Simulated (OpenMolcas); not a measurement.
# Ag³⁺ among point charges: CASSCF and CASPT2 levels and susceptibility, part 2 of 2

Aim: the splitting of the states of Ag³⁺ in the field of 6 point charges, its lowest levels with spin-orbit coupling and its magnetic susceptibility.

OpenMolcas 26.06; ANO-RCC-VDZP, DKH2, active space 8 electrons in 5 orbitals (4d), orbitals: per spin and parity. Surroundings: 6 point charges of -1.7 e arranged as a trigonal prism (D3h), 2.22 Å from the ion, with a polar angle of 52.0° against the regular 49.1°.

### 6 CASPT2: IPEA 0.25, imaginary shift 0.1 (closed shells correlated: 4s 4p)

File a.inp:

```
>>> COPY JOB001 $Project.JobIph
&CASPT2
Multistate=10 1 2 3 4 5 6 7 8 9 10
NoMult
Frozen=14
IPEA=0.25
Imaginary=0.1
MaxIter=60
WThr=0.0 0.3 0.05
PrWF=0.5
NoMix
>>> COPY JOB002 $Project.JobIph
&CASPT2
Multistate=15 1 2 3 4 5 6 7 8 9 10 11 12 13 14 15
NoMult
Frozen=14
IPEA=0.25
Imaginary=0.1
MaxIter=60
WThr=0.0 0.3 0.05
PrWF=0.5
NoMix
```

Output:

```text
Orbital specifications:
      -----------------------

      Symmetry species                           1
                                                 a
      Frozen orbitals                           14
      Inactive orbitals                          4
      Active orbitals                            5
      Secondary orbitals                        20
      Deleted orbitals                           0
      Number of basis functions                 43
Type of calculation                        SS-CASPT2
      Fock operator                              state-specific
      IPEA shift                                 0.25
      Real shift                                 0.00
      Imaginary shift                            0.10
      The input orbitals will be transformed to quasi-canonical
Reference energy:       -5316.9676131344
      E2 (Non-variational):      -0.2876145715
      Shift correction:          -0.0000990839
      E2 (Variational):          -0.2877136554
      Total energy:           -5317.2553267898
      Residual norm:              0.0000003361
      Reference weight:           0.95111
      Contributions to the CASPT2 correlation energy
      Active & Virtual Only:         -0.1377839017
      One Inactive Excited:          -0.1120863621
      Two Inactive Excited:          -0.0377443077
Reference energy:       -5316.9593269898
      E2 (Non-variational):      -0.2884360945
      Shift correction:          -0.0001005472
      E2 (Variational):          -0.2885366416
      Total energy:           -5317.2478636314
      Residual norm:              0.0000003689
      Reference weight:           0.95073
      Contributions to the CASPT2 correlation energy
      Active & Virtual Only:         -0.1379756040
      One Inactive Excited:          -0.1127271284
      Two Inactive Excited:          -0.0377333620
::    CASPT2 Root  1     Total energy:  -5317.25532679
::    CASPT2 Root  2     Total energy:  -5317.24786363
::    CASPT2 Root  3     Total energy:  -5317.24786348
::    CASPT2 Root  4     Total energy:  -5317.24592092
::    CASPT2 Root  5     Total energy:  -5317.24590734
::    CASPT2 Root  6     Total energy:  -5317.23280473
::    CASPT2 Root  7     Total energy:  -5317.23315241
::    CASPT2 Root  8     Total energy:  -5317.18588777
::    CASPT2 Root  9     Total energy:  -5317.18588755
::    CASPT2 Root 10     Total energy:  -5317.17115677
Orbital specifications:
      -----------------------

      Symmetry species                           1
                                                 a
      Frozen orbitals                           14
      Inactive orbitals                          4
      Active orbitals                            5
      Secondary orbitals                        20
      Deleted orbitals                           0
      Number of basis functions                 43
Type of calculation                        SS-CASPT2
      Fock operator                              state-specific
      IPEA shift                                 0.25
      Real shift                                 0.00
      Imaginary shift                            0.10
      The input orbitals will be transformed to quasi-canonical
Reference energy:       -5316.9012874818
      E2 (Non-variational):      -0.2980927253
      Shift correction:          -0.0001097228
      E2 (Variational):          -0.2982024482
      Total energy:           -5317.1994899300
      Residual norm:              0.0000002363
      Reference weight:           0.94851
      Contributions to the CASPT2 correlation energy
      Active & Virtual Only:         -0.1418218724
      One Inactive Excited:          -0.1132846424
      Two Inactive Excited:          -0.0429862106
Reference energy:       -5316.9012874812
      E2 (Non-variational):      -0.2982781330
      Shift correction:          -0.0001097473
      E2 (Variational):          -0.2983878803
      Total energy:           -5317.1996753615
      Residual norm:              0.0000002387
      Reference weight:           0.94846
      Contributions to the CASPT2 correlation energy
      Active & Virtual Only:         -0.1418838705
      One Inactive Excited:          -0.1133919672
      Two Inactive Excited:          -0.0430022953
::    CASPT2 Root  1     Total energy:  -5317.19948993
::    CASPT2 Root  2     Total energy:  -5317.19967536
::    CASPT2 Root  3     Total energy:  -5317.19667274
::    CASPT2 Root  4     Total energy:  -5317.19667266
::    CASPT2 Root  5     Total energy:  -5317.18982520
::    CASPT2 Root  6     Total energy:  -5317.16213126
::    CASPT2 Root  7     Total energy:  -5317.16213072
::    CASPT2 Root  8     Total energy:  -5317.16117558
::    CASPT2 Root  9     Total energy:  -5317.15961211
::    CASPT2 Root 10     Total energy:  -5317.15956470
::    CASPT2 Root 11     Total energy:  -5317.15886667
::    CASPT2 Root 12     Total energy:  -5317.15883788
::    CASPT2 Root 13     Total energy:  -5317.14301642
::    CASPT2 Root 14     Total energy:  -5317.14297645
::    CASPT2 Root 15     Total energy:  -5317.04072259
```

This run: 2.6 s of run time, 1 thread, shared host.

SS-CASPT2: lowest energy less the reference's lowest, -0.2877 hartree; reference weights 0.945 to 0.952.

Spin-free states, with their symmetry labels:

| state | degeneracy | E (cm-1) | free-ion L (%) |
| --- | --- | --- | --- |
| 3A2 | 1 | 0 | F (98) |
| 3E | 2 | 1638 | F (100) |
| 3A1 | 1 | 2064 | F (100) |
| 3A2 | 1 | 2067 | F (100) |
| 3E | 2 | 4905 | F (100) |
| 1E | 2 | 12234 | D (89) |
| 1E | 2 | 12873 | D (100) |
| 1A1 | 1 | 14376 | D (97) |
| 3E | 2 | 15240 | P (100) |
| 3A2 | 1 | 18473 | P (98) |
| 1E | 2 | 20454 | G (100) |
| 1A1 | 1 | 20664 | G (97) |
| 1A1 | 1 | 21007 | G (100) |
| 1A2 | 1 | 21017 | G (100) |
| 1E | 2 | 21174 | G (89) |
| 1E | 2 | 24654 | G (100) |
| 1A1 | 1 | 47100 | S (99) |

With spin-orbit coupling:

```
E (cm-1)  Degeneracy  Label  2S+1               g
       0           1     A1     3                
     420           2      E     3  0.00 0.00 3.11
    1470           2      E     3  0.00 0.00 9.99
    1940           2      E     3  0.00 0.00 5.51
    3110           1     A2     3                
    3110           1     A1     3                
    5040           2      E     3  0.00 0.00 2.63
    5250           1     A2     3                
    6320           2      E     3  0.00 0.00 2.86
    6760           1     A1     3                
    6870           1     A2     3                
    6870           1     A1     3                
    8440           2      E     3  0.00 0.00 3.88
    9080           2      E     3  0.00 0.00 0.52
   14100           2      E     3  0.00 0.00 4.62
   14870           2      E     3  0.00 0.00 1.94
   15150           1     A1     3                
   18860           1     A2     3                
   18920           2      E     3  0.00 0.00 5.05
   19420           2      E     3  0.00 0.00 1.98
   19680           1     A1     3                
   21720           2      E     3  0.00 0.00 3.76
   22020           1     A1     3                
   23290           2      E     1  0.00 0.00 2.04
```

Powder χT (cm³ K/mol): 0.02 at 2 K, 0.06 at 5 K, 0.12 at 10 K, 0.25 at 20 K, 0.62 at 50 K, 1.24 at 100 K, 1.80 at 150 K, 2.22 at 200 K, 2.52 at 250 K, 2.73 at 300 K.

### 7 The methods side by side

A. CASSCF
B. SS-CASPT2, IPEA 0.25, imaginary shift 0.1 (closed shells correlated: 4s 4p)

| method | ground state | first state of that spin (cm-1) | first gap with spin-orbit (cm-1) | χT at 300 K |
| --- | --- | --- | --- | --- |
| A | 3A2 | 3E 1819 | 422.2 | 2.73 |
| B | 3A2 | 3E 1638 | 424.0 | 2.73 |

### 8 Summary of results

What follows sums up all 2 parts.

| quantity | value |
| --- | --- |
| method | SS-CASPT2, IPEA 0.25, imaginary shift 0.1 (closed shells correlated: 4s 4p) |
| spin-free ground state | 3A2, 1-fold in its orbital part |
| first state of the same spin within the active space | 3E at 1640 cm⁻¹ |
| lowest level | 1-fold A1 |
| next level | 424.0 cm⁻¹ |
| χT at 300 K | 2.73 cm³ K/mol |
| effective moment at 300 K | 4.68 μB |

Cost by method:

| method | time of its own steps | time with the reference |
| --- | --- | --- |
| A. CASSCF | 5.5 s | 5.5 s |
| B. SS-CASPT2, IPEA 0.25, imaginary shift 0.1, +4s 4p | 2.6 s | 8 s |

Times are of one thread on a shared host.

**Reading.** The spin-free ground state (3A2) comes to 98 % from free-ion F terms and keeps the highest spin of the shell. χT at 300 K is 2.73, against 1.00 cm³ K/mol for the spin alone, so orbital moment adds to it. CASPT2 does not keep the components of a term degenerate, and the means are used. The field of point charges can differ much from that of real complexes. This is an electrostatic model: the charges have no orbitals.

Of two timed runs behind this, the shorter needed 2.6 s of wall time and the longer 5.5 s, on one thread (processor not recorded). Launch command: `OMP_NUM_THREADS=1 MOLCAS_MEM=1689 MOLCAS_PROJECT=a pymolcas a.inp > a.log`.
